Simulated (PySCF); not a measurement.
**C5H8O3S: a tour of settings**

Aim: see how C5H8O3S (`O=S(=O)(O)[C@H]1[C@@H]2CC[C@@H]21`) answers to the choice of functional, basis, grid and SCF options.

Computed with PySCF 2.14.0, with density-fitted response routines of our own, on a single molecule in the gas phase. Atoms count from 0, in the outputs and in this text.

## 1. The starting structure

17 atoms, charge 0, multiplicity 1; geometry from: GFN2-xTB, altered.

Bonds of the start (Å): O0–S1 1.47, S1–O2 1.47, S1–O3 1.67, S1–C4 1.83, C4–C5 1.54, C5–C6 1.57, C6–C7 1.59, C7–C8 1.57, C8–C4 1.54, C8–C5 1.55, O3–H9 0.99, C4–H10 1.11, C5–H11 1.11, C6–H12 1.12, C6–H13 1.12, C7–H14 1.12, C7–H15 1.12, C8–H16 1.11.

## 2. Shielding tensors: LC-wPBE/MINI

The job: settings as JSON, then the geometry in Å.

```
{"job": {"kind": "nmr", "xc": "LC-wPBE", "basis": "MINI", "pop": false, "scf": {"max_cycle": 67}}, "charge": 0, "multiplicity": 1}
O      1.694143    -0.376114     2.055662
S      2.083027    -0.291405     0.635554
O      2.977547    -1.314888     0.082327
O      2.797517     1.202758     0.427072
C      0.607619    -0.106631    -0.426279
C     -0.588629    -0.923782     0.094535
C     -1.779065    -0.801138    -0.922406
C     -1.745122     0.778843    -0.737457
C     -0.553908     0.614246     0.273673
H      2.950058     1.624529     1.306550
H      0.856318     0.004653    -1.501482
H     -0.445601    -1.727044     0.845069
H     -1.564324    -1.182676    -1.954943
H     -2.725310    -1.266632    -0.547175
H     -1.512024     1.378989    -1.656098
H     -2.672583     1.183571    -0.258864
H     -0.386871     1.215112     1.190369
```

Level: GIAO LC-wPBE/MINI NMR shielding, non-relativistic, gas phase.

Started as:

```console
$ OMP_NUM_THREADS=1 python probes_run.py task.json out
```

One launch serves the whole session: the jobs run in the order shown.

Standard output:

```text
final grid: 144392 points
cycle   1  E = -812.9166449169  dE =  2.767e+00  |g| = 9.215e-01  |ddm| = 6.532e+00
cycle   2  E = -813.0523894341  dE = -1.357e-01  |g| = 8.334e-01  |ddm| = 3.504e+00
cycle   3  E = -813.2588210265  dE = -2.064e-01  |g| = 1.802e-01  |ddm| = 1.816e+00
cycle   4  E = -813.2693140464  dE = -1.049e-02  |g| = 3.013e-02  |ddm| = 3.366e-01
cycle   5  E = -813.2696867862  dE = -3.727e-04  |g| = 1.414e-02  |ddm| = 8.347e-02
cycle   6  E = -813.2697590761  dE = -7.229e-05  |g| = 3.977e-03  |ddm| = 3.148e-02
cycle   7  E = -813.2697649974  dE = -5.921e-06  |g| = 1.799e-03  |ddm| = 1.039e-02
cycle   8  E = -813.2697665598  dE = -1.562e-06  |g| = 4.321e-04  |ddm| = 4.736e-03
cycle   9  E = -813.2697666988  dE = -1.389e-07  |g| = 1.327e-04  |ddm| = 1.736e-03
cycle  10  E = -813.2697667108  dE = -1.207e-08  |g| = 2.546e-05  |ddm| = 4.856e-04
cycle  11  E = -813.2697667116  dE = -7.876e-10  |g| = 8.024e-06  |ddm| = 1.431e-04
converged SCF energy = -813.2697667116

GIAO shielding tensors (ppm)
atom      isotropic    diamagn.    paramagn.     s11        s22        s33       span
  0 O       96.294     388.105    -291.811    -22.711     64.212    247.382    270.092
  1 S      560.136    1040.538    -480.402    366.404    512.121    801.883    435.479
  2 O       72.913     387.406    -314.493   -103.265     75.003    247.001    350.266
  3 O      189.982     384.515    -194.533     84.425    143.239    342.283    257.858
  4 C      190.971     239.359     -48.388    155.543    163.086    254.283     98.740
  5 C      204.035     237.889     -33.853    171.067    185.795    255.244     84.177
  6 C      192.837     238.899     -46.062    180.729    189.684    208.098     27.369
  7 C      192.988     238.015     -45.027    180.826    189.844    208.292     27.466
  8 C      204.777     235.446     -30.669    172.268    186.861    255.201     82.932
  9 H       26.972      26.607       0.365     20.319     22.709     37.887     17.567
 10 H       27.264      24.689       2.575     19.378     27.359     35.056     15.677
 11 H       27.802      24.579       3.222     19.925     27.058     36.421     16.496
 12 H       27.822      25.740       2.082     22.886     23.807     36.774     13.888
 13 H       27.213      27.532      -0.319     21.950     23.459     36.230     14.280
 14 H       27.791      25.204       2.587     22.914     23.741     36.717     13.803
 15 H       27.200      27.070       0.130     21.906     23.505     36.188     14.282
 16 H       27.736      23.455       4.282     19.805     27.030     36.373     16.568
```

Run time: 47 s. Hardware: 1 thread of Intel Xeon at 2.70GHz, shared host; peak memory 0.46 GiB.

The run ended normally, but its values are not to be used for the molecule: all coordinates were scaled by 1.03; the basis MINI is minimal.

## 3. Nuclear shieldings: LDA/cc-pVDZ

The job: settings as JSON, then the geometry in Å.

```
{"job": {"kind": "nmr", "xc": "LDA", "basis": "cc-pVDZ", "pop": false, "grid": 1, "scf": {"damp": 0.3}}, "charge": 0, "multiplicity": 1}
O      1.644799    -0.365159     1.995788
S      2.022356    -0.282917     0.617043
O      2.890822    -1.276590     0.079929
O      2.716036     1.167726     0.414633
C      0.589921    -0.103525    -0.413863
C     -0.571484    -0.896876     0.091782
C     -1.727248    -0.777804    -0.895540
C     -1.694293     0.756158    -0.715978
C     -0.537775     0.596355     0.265702
H      2.864134     1.577213     1.268495
H      0.831377     0.004517    -1.457750
H     -0.432622    -1.676742     0.820455
H     -1.518761    -1.148229    -1.898003
H     -2.645932    -1.229740    -0.531238
H     -1.467984     1.338824    -1.607862
H     -2.594741     1.149098    -0.251324
H     -0.375603     1.179720     1.155698
```

Method: GIAO LDA/cc-pVDZ NMR shielding, non-relativistic, gas phase.

Standard output:

```text
damping 0.30 in the first 6 cycles
final grid: 67536 points
cycle   1  E = -813.9612559020  dE =  2.276e+00  |g| = 1.392e+00  |ddm| = 8.354e+00
cycle   2  E = -813.8133806093  dE =  1.479e-01  |g| = 1.674e+00  |ddm| = 4.170e+00
cycle   3  E = -813.6161764524  dE =  1.972e-01  |g| = 1.923e+00  |ddm| = 4.767e+00
cycle   4  E = -812.5869674109  dE =  1.029e+00  |g| = 2.981e+00  |ddm| = 6.321e+00
cycle   5  E = -811.9918997930  dE =  5.951e-01  |g| = 3.331e+00  |ddm| = 8.201e+00
cycle   6  E = -791.3468513651  dE =  2.065e+01  |g| = 8.156e+00  |ddm| = 1.794e+01
cycle   7  E = -701.3707213222  dE =  8.998e+01  |g| = 1.410e+01  |ddm| = 5.420e+01
cycle   8  E = -793.5430923708  dE = -9.217e+01  |g| = 7.007e+00  |ddm| = 5.202e+01
cycle   9  E = -772.0773284378  dE =  2.147e+01  |g| = 8.816e+00  |ddm| = 2.244e+01
cycle  10  E = -813.8487657118  dE = -4.177e+01  |g| = 1.443e+00  |ddm| = 1.757e+01
cycle  11  E = -814.0221590100  dE = -1.734e-01  |g| = 1.169e+00  |ddm| = 4.393e+00
cycle  12  E = -814.2487067982  dE = -2.265e-01  |g| = 6.661e-01  |ddm| = 2.518e+00
cycle  13  E = -814.3213292447  dE = -7.262e-02  |g| = 2.864e-01  |ddm| = 1.023e+00
cycle  14  E = -814.3369404212  dE = -1.561e-02  |g| = 9.312e-02  |ddm| = 4.217e-01
cycle  15  E = -814.3384074847  dE = -1.467e-03  |g| = 4.225e-02  |ddm| = 1.728e-01
cycle  16  E = -814.3387345418  dE = -3.271e-04  |g| = 1.719e-02  |ddm| = 7.786e-02
cycle  17  E = -814.3388021386  dE = -6.760e-05  |g| = 5.469e-03  |ddm| = 3.404e-02
cycle  18  E = -814.3388092288  dE = -7.090e-06  |g| = 1.322e-03  |ddm| = 1.051e-02
cycle  19  E = -814.3388095889  dE = -3.601e-07  |g| = 4.557e-04  |ddm| = 2.658e-03
cycle  20  E = -814.3388096274  dE = -3.852e-08  |g| = 2.106e-04  |ddm| = 9.454e-04
cycle  21  E = -814.3388096335  dE = -6.075e-09  |g| = 1.356e-04  |ddm| = 4.988e-04
cycle  22  E = -814.3388096376  dE = -4.085e-09  |g| = 2.657e-05  |ddm| = 2.346e-04
cycle  23  E = -814.3388096377  dE = -1.360e-10  |g| = 7.611e-06  |ddm| = 4.295e-05
converged SCF energy = -814.3388096377

GIAO shielding tensors (ppm)
atom      isotropic    diamagn.    paramagn.     s11        s22        s33       span
  0 O      132.569     405.708    -273.139     95.984    137.670    164.052     68.068
  1 S      256.165    1055.418    -799.253    134.405    230.394    403.698    269.294
  2 O       99.854     398.912    -299.058     50.316    114.198    135.048     84.731
  3 O      137.806     391.021    -253.214     41.802     73.064    298.553    256.751
  4 C      141.388     259.800    -118.412    104.422    116.262    203.481     99.059
  5 C      169.974     252.368     -82.394    141.107    158.288    210.526     69.419
  6 C      173.099     252.654     -79.555    163.662    168.602    187.033     23.371
  7 C      173.746     252.638     -78.892    164.435    168.949    187.854     23.419
  8 C      169.825     252.105     -82.280    141.504    154.984    212.987     71.483
  9 H       27.217      30.128      -2.911     21.578     23.641     36.433     14.855
 10 H       28.953      35.135      -6.182     23.808     28.501     34.550     10.742
 11 H       29.206      34.161      -4.955     23.015     28.451     36.152     13.137
 12 H       29.755      30.746      -0.992     25.653     26.762     36.848     11.195
 13 H       29.032      29.246      -0.214     25.455     26.450     35.192      9.737
 14 H       29.787      31.157      -1.370     25.761     26.814     36.786     11.025
 15 H       29.097      29.518      -0.420     25.559     26.514     35.218      9.659
 16 H       29.452      35.041      -5.589     23.284     28.541     36.530     13.246
```

Wall time 78 s (1 thread of Intel Xeon at 2.70GHz, shared host); peak memory 0.65 GiB.

The references, computed at this level on geometries of the same kind, shield at (ppm): 1H TMS 31.26, 13C TMS 196.8, 17O H2O 351.5. Their shielding less the atom's gives the shift. The references are single molecules in the gas phase, so shifts against H2O, NH3, PH3, H3PO4 or CFCl3 are not on the usual liquid scales and can be off by tens of ppm. Atoms listed in one row are averaged.

| atoms | environment | σ (ppm) | δ (ppm) |
| --- | --- | --- | --- |
| C4 | three-membered-ring carbon | 141.4 | 55.4 |
| C5, C8 | three-membered-ring carbon | 169.9 | 26.9 |
| C6, C7 | sp3 CH2 in a ring | 173.4 | 23.4 |
| H9 | hydrogen on an oxygen bonded to S | 27.22 | 4.05 |
| H10 | hydrogen on a three-membered-ring carbon | 28.95 | 2.31 |
| H13, H15 | hydrogen on an sp3 CH2 in a ring | 29.06 | 2.20 |
| H11, H16 | hydrogen on a three-membered-ring carbon | 29.33 | 1.93 |
| H12, H14 | hydrogen on an sp3 CH2 in a ring | 29.77 | 1.49 |
| O0, O2 | S=O oxygen | 116.2 | 235.3 |
| O3 | oxygen bonded to S, H | 137.8 | 213.7 |
| S1 | sulfonyl sulfur | 256 | – |

Ring of atoms C4, C5, C8: NICS(0) -41.0, NICS(1) -7.0, NICS(1)zz -22.4 ppm (means of both faces; NICS(1) differs between them: -9.1 and -4.9).

The two faces differ (NICS(1)zz -17.9 and -26.8 ppm).

In rings of three or four atoms NICS is ruled by the nearby σ bonds, so it says little on aromaticity.

Ring of atoms C5, C6, C7, C8: NICS(0) -5.0, NICS(1) -2.2, NICS(1)zz 2.7 ppm (means of both faces; NICS(1) differs between them: -5.2 and 0.9).

## 4. Excited states and response: PBE0/6-31++G**

Settings changed since step 3:

```diff
@@ -1,2 +1,2 @@
-{"job": {"kind": "nmr", "xc": "LDA", "basis": "cc-pVDZ", "pop": false, "grid": 1, "scf": {"damp": 0.3}}, "charge": 0, "multiplicity": 1}
+{"job": {"kind": "uv", "xc": "PBE0", "basis": "6-31++G**", "nstates": 1, "ntriplets": 2, "tda": false, "scf": {"guess": "atom"}}, "charge": 0, "multiplicity": 1}
 O      1.644799    -0.365159     1.995788
```

Method: TDDFT PBE0/6-31++G**, vertical, gas phase, core orbitals frozen in the response.

Standard output:

```text
final grid: 144392 points
cycle   1  E = -817.7553793060  dE =  4.003e+00  |g| = 1.828e+00  |ddm| = 9.391e+00
cycle   2  E = -816.9645532840  dE =  7.908e-01  |g| = 2.643e+00  |ddm| = 5.042e+01
cycle   3  E = -818.4759722565  dE = -1.511e+00  |g| = 2.871e-01  |ddm| = 4.565e+01
cycle   4  E = -818.4875593091  dE = -1.159e-02  |g| = 1.704e-01  |ddm| = 2.377e+00
cycle   5  E = -818.4930148823  dE = -5.456e-03  |g| = 3.929e-02  |ddm| = 8.760e-01
cycle   6  E = -818.4933548456  dE = -3.400e-04  |g| = 5.943e-03  |ddm| = 1.993e-01
cycle   7  E = -818.4933620645  dE = -7.219e-06  |g| = 2.090e-03  |ddm| = 2.918e-02
cycle   8  E = -818.4933630775  dE = -1.013e-06  |g| = 4.482e-04  |ddm| = 1.648e-02
cycle   9  E = -818.4933631071  dE = -2.960e-08  |g| = 2.761e-04  |ddm| = 2.304e-03
cycle  10  E = -818.4933631225  dE = -1.532e-08  |g| = 4.585e-05  |ddm| = 1.050e-03
cycle  11  E = -818.4933631228  dE = -3.001e-10  |g| = 2.820e-05  |ddm| = 2.642e-04
converged SCF energy = -818.4933631228

Static polarisability (au): isotropic 79.814, principal 70.091 75.227 94.124

Singlet excitations
state   eV       nm        f      main configurations
  1   7.0870    174.9   0.00279   H->L 0.94

Triplet excitations (Tamm-Dancoff, eV): 7.0056 7.2711
```

It took 1.9 min on 1 thread of Intel Xeon at 2.70GHz, shared host; peak memory 0.88 GiB.

The orbitals next to the gap, with their largest atomic shares:

| orbital | eV | atoms |
| --- | --- | --- |
| HOMO−3 | -9.51 | O0 47 %, C4 16 %, S1 10 % |
| HOMO−2 | -8.96 | O0 41 %, O2 35 %, O3 11 % |
| HOMO−1 | -8.77 | C4 27 %, O2 19 %, C5 12 % |
| HOMO | -8.33 | C8 31 %, C5 27 %, C7 8 % |
| LUMO | -0.28 | H9 31 %, H16 11 %, O3 8 % |
| LUMO+1 | 0.06 | H9 20 %, H13 16 %, H12 12 % |
| LUMO+2 | 0.29 | H10 18 %, C7 13 %, C6 12 % |

With each of the 1 states as a Gaussian band of 0.4 eV half-width at 1/e, the curve within the window shown has maxima at 175 nm (ε 110) L/(mol cm). Beyond the last state computed it falls off for lack of states. The curve at chosen wavelengths:

nm, ε (L/mol/cm) and a bar:
```
      168         64 ###############
      169         75 ###################
      170         85 ######################
      171         94 ########################
      172        102 ###########################
      173        108 ############################
      174        112 ##############################
      175        113 ##############################
      176        112 ##############################
      177        109 #############################
      178        104 ###########################
      179         97 #########################
      180         90 #######################
      181         81 ####################
      182         72 ##################
      183         63 ###############
      184         54 ############
      185         46 ##########
      186         38 ########
      187         32 ######
      188         26 ####
      189         21 ##
      190         16 #
      191         13
```

Leading natural transition orbitals of singlet state 1: the hole lies on C5, C8 about 25 % each; C4, C6, C7 about 6 % each; the particle on H9 20 %; H15, H16 about 15 % each; H13 9 %.

Further results of this job:

| property | computed |
| --- | --- |
| dipole moment (D) | 4.27 |
| polarisability (Å³) | 11.83 |
| HOMO–LUMO gap (eV) | 8.05 |
| −ε(HOMO) (eV) | 8.33 |

Orbitals, density, ELF and potential are computed afterwards from the orbital file.

Frontier orbitals at PBE0/6-31++G**, with the share of their density that lies nearest to each atom:

| orbital | energy (eV) | lies on |
| --- | --- | --- |
| HOMO | -8.33 | C5, C8 about 25 % each; O2 6 %; C4, C6, C7 about 6 % each |
| LUMO | -0.28 | H9 33 %; H16 14 %; H15 9 % |

ELF in a plane through or near 4 of the atoms.

Values, 10 rows by 14 columns:
```
0.00 0.00 0.00 0.00 0.00 0.00 0.00 0.00 0.00 0.00 0.00 0.00 0.00 0.00
0.00 0.00 0.00 0.02 0.05 0.00 0.00 0.00 0.00 0.00 0.00 0.00 0.00 0.00
0.00 0.00 0.07 0.57 0.68 0.18 0.01 0.08 0.02 0.03 0.03 0.00 0.00 0.00
0.00 0.00 0.21 0.68 0.73 0.31 0.14 0.57 0.52 0.42 0.49 0.17 0.00 0.00
0.00 0.00 0.01 0.31 0.39 0.35 0.64 0.79 0.86 0.77 0.78 0.27 0.00 0.00
0.00 0.00 0.10 0.34 0.56 0.59 0.66 0.68 0.29 0.93 0.30 0.01 0.00 0.00
0.00 0.00 0.43 0.96 0.70 0.05 0.42 0.60 0.86 0.29 0.68 0.05 0.00 0.00
0.00 0.00 0.16 0.72 0.27 0.01 0.10 0.19 0.18 0.51 0.65 0.07 0.00 0.00
0.00 0.00 0.00 0.00 0.00 0.00 0.00 0.00 0.00 0.03 0.03 0.00 0.00 0.00
0.00 0.00 0.00 0.00 0.00 0.00 0.00 0.00 0.00 0.00 0.00 0.00 0.00 0.00
```
The map spans 11.7 Å across and 8.4 Å up, centred on the molecule. Atoms in the plane (x, y in Å): S1 (-2.1, 0.5), C6 (2.0, 0.6), C7 (1.7, -0.9), H9 (-3.3, -1.3).

log10 of the density (e/Å³) in the same plane.

Values, 10 rows by 14 columns:
```
-4.0 -4.0 -4.0 -4.0 -4.0 -4.0 -4.0 -4.0 -4.0 -4.0 -4.0 -4.0 -4.0 -4.0
-4.0 -4.0 -3.4 -2.5 -2.3 -2.8 -3.4 -3.3 -3.4 -3.6 -3.7 -4.0 -4.0 -4.0
-4.0 -3.8 -2.2 -1.1 -0.7 -1.5 -2.1 -1.8 -1.9 -2.0 -2.2 -2.9 -3.9 -4.0
-4.0 -3.4 -1.8 -0.4  0.2 -0.7 -1.1 -0.5 -0.5 -0.5 -0.8 -1.9 -3.2 -4.0
-4.0 -3.4 -2.0 -0.6  1.1  0.1 -0.1  0.2  0.1  1.5 -0.2 -1.6 -3.1 -4.0
-4.0 -3.1 -1.6 -0.5  0.1 -0.2  0.0  0.2 -0.2  0.2 -0.7 -2.1 -3.5 -4.0
-4.0 -3.1 -1.2  0.3  0.0 -1.2 -0.7  0.0  0.1  0.7 -0.6 -2.1 -3.6 -4.0
-4.0 -3.5 -1.9 -0.9 -1.2 -2.0 -1.7 -1.3 -1.0 -0.6 -1.1 -2.3 -3.8 -4.0
-4.0 -4.0 -3.4 -2.9 -2.8 -3.2 -2.9 -2.7 -2.5 -2.2 -2.4 -3.2 -4.0 -4.0
-4.0 -4.0 -4.0 -4.0 -4.0 -4.0 -4.0 -4.0 -4.0 -3.7 -3.9 -4.0 -4.0 -4.0
```
The map spans 11.7 Å across and 8.4 Å up, centred on the molecule. Atoms in the plane (x, y in Å): S1 (-2.1, 0.5), C6 (2.0, 0.6), C7 (1.7, -0.9), H9 (-3.3, -1.3).

On the surface of density 0.002 e/bohr³ the electrostatic potential runs from -1.57 V near O2 to 2.86 V near H9.

## 5. NMR shieldings: HSE06/6-31++G**

Settings changed since step 4:

```diff
@@ -1,2 +1,2 @@
-{"job": {"kind": "uv", "xc": "PBE0", "basis": "6-31++G**", "nstates": 1, "ntriplets": 2, "tda": false, "scf": {"guess": "atom"}}, "charge": 0, "multiplicity": 1}
+{"job": {"kind": "nmr", "xc": "HSE06", "basis": "6-31++G**", "pop": true, "scf": {"aux": "def2-universal-jkfit", "damp": 0.3}}, "charge": 0, "multiplicity": 1}
 O      1.644799    -0.365159     1.995788
```

Method: GIAO HSE06/6-31++G** NMR shielding, non-relativistic, gas phase.

Standard output:

```text
damping 0.30 in the first 6 cycles
final grid: 144392 points
cycle   1  E = -818.2852253384  dE =  2.394e+00  |g| = 1.161e+00  |ddm| = 8.068e+00
cycle   2  E = -818.3302516010  dE = -4.503e-02  |g| = 1.067e+00  |ddm| = 1.047e+01
cycle   3  E = -818.3515512586  dE = -2.130e-02  |g| = 1.004e+00  |ddm| = 9.311e+00
cycle   4  E = -818.3199790608  dE =  3.157e-02  |g| = 1.083e+00  |ddm| = 9.271e+00
cycle   5  E = -818.3100945014  dE =  9.885e-03  |g| = 1.096e+00  |ddm| = 9.328e+00
cycle   6  E = -817.2592242278  dE =  1.051e+00  |g| = 2.543e+00  |ddm| = 2.316e+01
cycle   7  E = -814.9421308918  dE =  2.317e+00  |g| = 4.089e+00  |ddm| = 3.562e+01
cycle   8  E = -818.4652376831  dE = -3.523e+00  |g| = 6.431e-01  |ddm| = 3.192e+01
cycle   9  E = -818.4894525323  dE = -2.421e-02  |g| = 5.358e-01  |ddm| = 6.032e+00
cycle  10  E = -818.5425882135  dE = -5.314e-02  |g| = 1.017e-01  |ddm| = 3.631e+00
cycle  11  E = -818.5446040534  dE = -2.016e-03  |g| = 2.492e-02  |ddm| = 3.569e-01
cycle  12  E = -818.5446961173  dE = -9.206e-05  |g| = 1.146e-02  |ddm| = 1.048e-01
cycle  13  E = -818.5447241637  dE = -2.805e-05  |g| = 1.795e-03  |ddm| = 4.150e-02
cycle  14  E = -818.5447248784  dE = -7.147e-07  |g| = 4.090e-04  |ddm| = 7.342e-03
cycle  15  E = -818.5447249223  dE = -4.393e-08  |g| = 1.452e-04  |ddm| = 2.947e-03
cycle  16  E = -818.5447249178  dE =  4.511e-09  |g| = 4.314e-05  |ddm| = 8.544e-04
cycle  17  E = -818.5447249274  dE = -9.529e-09  |g| = 9.443e-06  |ddm| = 3.689e-04
cycle  18  E = -818.5447249274  dE = -1.478e-11  |g| = 2.621e-06  |ddm| = 5.942e-05
converged SCF energy = -818.5447249274

GIAO shielding tensors (ppm)
atom      isotropic    diamagn.    paramagn.     s11        s22        s33       span
  0 O      147.845     395.490    -247.645    106.727    157.166    179.643     72.916
  1 S      240.745    1037.594    -796.850    113.029    220.376    388.830    275.801
  2 O      115.364     390.847    -275.483     66.451    136.071    143.569     77.118
  3 O      144.971     402.153    -257.182     47.182     83.961    303.771    256.589
  4 C      149.006     279.037    -130.031    112.898    125.341    208.779     95.880
  5 C      174.087     262.510     -88.423    146.009    162.077    214.177     68.168
  6 C      174.412     251.566     -77.153    165.610    170.428    187.199     21.589
  7 C      175.107     250.896     -75.789    166.488    170.893    187.939     21.450
  8 C      173.854     259.584     -85.730    146.384    158.496    216.682     70.298
  9 H       27.170      29.594      -2.424     22.250     22.770     36.490     14.240
 10 H       29.160      32.337      -3.176     23.606     28.791     35.084     11.479
 11 H       29.590      31.500      -1.910     23.085     28.640     37.043     13.958
 12 H       30.232      31.745      -1.513     26.005     27.185     37.507     11.502
 13 H       29.530      30.974      -1.444     25.712     26.786     36.091     10.379
 14 H       30.267      31.829      -1.562     26.080     27.250     37.469     11.389
 15 H       29.591      30.823      -1.232     25.801     26.864     36.108     10.308
 16 H       29.799      31.804      -2.005     23.299     28.754     37.345     14.046
```

It took 3.6 min on 1 thread of Intel Xeon at 2.70GHz, shared host; peak memory 1.1 GiB.

Key values: δ C4 48.9, C5 23.9, C6 23.1, O0 206.1, H9 4.68, H10 2.69 ppm (means over like atoms).

[end of part 1 of 2]
